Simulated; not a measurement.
**PbS2: how the settings move a single-point run**

Aim: see which settings change the result for PbS2, by how much, and at what cost. The cell is built on a prototype (CdCl2 type) and needn't be the phase found in nature.

Program: an electronic-structure code. Level of theory: reference: DFT, PBE, plane waves, PAW. These are calculated values, not measurements.

1 further run of the same task is left out (it didn't finish).

## (1) Starting point

It takes space group R-3m (No. 166, trigonal). Conventional cell: a = 3.820 Å, b = 3.820 Å, c = 17.692 Å, α = 90.00°, β = 90.00°, γ = 120.00°. Around Pb (site symmetry -3m) lie 6 S at 2.68 Å. S (site symmetry 3m) is surrounded by 3 Pb at 2.68 Å.

As a file:

```
Pb S
1.0
     1.90988    1.10267    5.89738
    -1.90988    1.10267    5.89738
     0.00000   -2.20534    5.89738
Pb S
1 2
Direct
  0.00000 0.00000 0.00000
  0.24725 0.24725 0.24725
  0.75275 0.75275 0.75275
```

## (2) Baseline

The input, input.yaml:

```yaml
crystal:
  lattice:
    - [1.9098773987, 1.1026682303, 5.8973836042]
    - [-1.9098773987, 1.1026682303, 5.8973836042]
    - [0.0, -2.2053364605, 5.8973836042]
  atoms:
    - { symbol: Pb, position: [0.0, 0.0, 0.0] }
    - { symbol: S, position: [0.2472450479, 0.2472450479, 0.2472450479] }
    - { symbol: S, position: [0.7527549521, 0.7527549521, 0.7527549521] }
kpoints:
  mp_grid: { grid: [6, 6, 6] }
hamiltonian:
  xc: pbe
scf:
  occupations: { method: fermi_dirac, width: 0.02 }
  n_extra_bands: 4
output:
  forces: true
  stress: true
  eigenvalues: true
```

Run with:

```bash
$ dft run input.yaml --threads 4 --pin off --max-ram 3686MiB --backend cpu --events-out ev --progress --plain --runs-dir out
```

## (3) Changing settings: occupations.width 0.05

Edit input.yaml of step 2 so:

```diff
@@ -14,3 +14,3 @@
 scf:
-  occupations: { method: fermi_dirac, width: 0.02 }
+  occupations: { method: fermi_dirac, width: 0.05 }
   n_extra_bands: 4
```

## (4) Changing settings: ecutwfc 300

Edit input.yaml of step 2 so:

```diff
@@ -20 +20,3 @@
   eigenvalues: true
+basis:
+  ecutwfc: 300
```

## (5) Changed: mixing.ndim 30

Edit input.yaml of step 2 so:

```diff
@@ -16,2 +16,4 @@
   n_extra_bands: 4
+  mixing: { ndim: 30 }
+  max_iter: 55
 output:
```

## (6) A run with other settings

Edit input.yaml of step 2 so:

```diff
@@ -16,2 +16,3 @@
   n_extra_bands: 4
+  max_iter: 86
 output:
@@ -20 +21,4 @@
   eigenvalues: true
+magnetization:
+  spin_polarized: true
+  initial_magnetization: 2.0
```

## (8) Variant: mp_grid.grid [2, 2, 2]

Edit input.yaml of step 2 so:

```diff
@@ -10,3 +10,3 @@
 kpoints:
-  mp_grid: { grid: [6, 6, 6] }
+  mp_grid: { grid: [2, 2, 2] }
 hamiltonian:
```

## (9) Changed: ecutwfc 750

Edit input.yaml of step 2 so:

```diff
@@ -20 +20,3 @@
   eigenvalues: true
+basis:
+  ecutwfc: 750
```

(Steps that only read results are left out.)

Q: Predict the outcome of this session. Wanted: for each run, ending; energy change; pressure; gap; force.

**Answer**, as computed:

```
                                              run     ending        energy change  pressure (GPa)  gap (eV)  force (eV/Å)  cycles    time
                                        reference  converged                    0             2.9      0.10          0.19       6   1.4 s
                        1: occupations.width 0.05  converged  +0.1 meV/atom (σ→0)             2.9      0.11          0.20       6   1.5 s
                                   2: ecutwfc 300  converged       +21.3 meV/atom             2.9      0.10          0.19       6   1.1 s
                                3: mixing.ndim 30  converged         0.0 meV/atom             2.9      0.10          0.19       6   1.4 s
4: spin_polarized true, initial_magnetization 2.0  converged         0.0 meV/atom             2.9      0.10          0.19      16   4.6 s
                        5: mp_grid.grid [2, 2, 2]  converged      +463.5 meV/atom             7.5      0.29          0.36       7  0.65 s
                                   6: ecutwfc 750  converged        -0.5 meV/atom             2.8      0.10          0.19       6   2.7 s
```

Residual by cycle in the longest SCF loop of each run; runs are numbered as in the table. The quantity is the density residual dr2, in eV.

```
cycle  reference    run 1    run 2    run 3    run 4   run 5    run 6
    1    0.00227  0.00205  0.00285  0.00227    0.829  0.0677  0.00221
    2     9.0e-4   7.0e-4   1.0e-3   9.0e-4     1.01  0.0211   9.1e-4
    4     8.1e-6   4.4e-6   1.5e-5   8.1e-6   0.0403  1.9e-4   9.4e-6
    5     3.8e-7   6.3e-7   1.5e-6   3.8e-7  0.00617  2.1e-5   5.8e-7
    6     3.8e-8   4.9e-8   2.2e-8   3.8e-8   6.3e-5  6.2e-7   4.5e-8
    8          -        -        -        -   3.0e-6       -        -
    9          -        -        -        -   6.1e-6       -        -
   11          -        -        -        -   2.7e-5       -        -
   12          -        -        -        -   3.2e-6       -        -
   13          -        -        -        -   2.1e-8       -        -
   15          -        -        -        -  1.1e-10       -        -
   16          -        -        -        -  2.7e-12       -        -
```

**Reading.** Run 2 ran under the cutoff that the potentials recommend, as the log warns, so basis error is mixed into its values. Of the variants the dearest is «spin_polarized true, initial_magnetization 2.0» (4.6 s), the cheapest «mp_grid.grid [2, 2, 2]» (0.65 s), on a shared host. The gap of the reference lacks spin-orbit coupling, though the cell holds Pb.

Time and hardware: 7 timed runs behind this (inputs of 3 atoms) needed 0.65 to 4.6 s of wall time each (median 1.4 s), on 4 threads of Arm Neoverse N1. Among them: PBE single point, 1.4 s. The machines were shared, so the times are rough. The program was a development build.
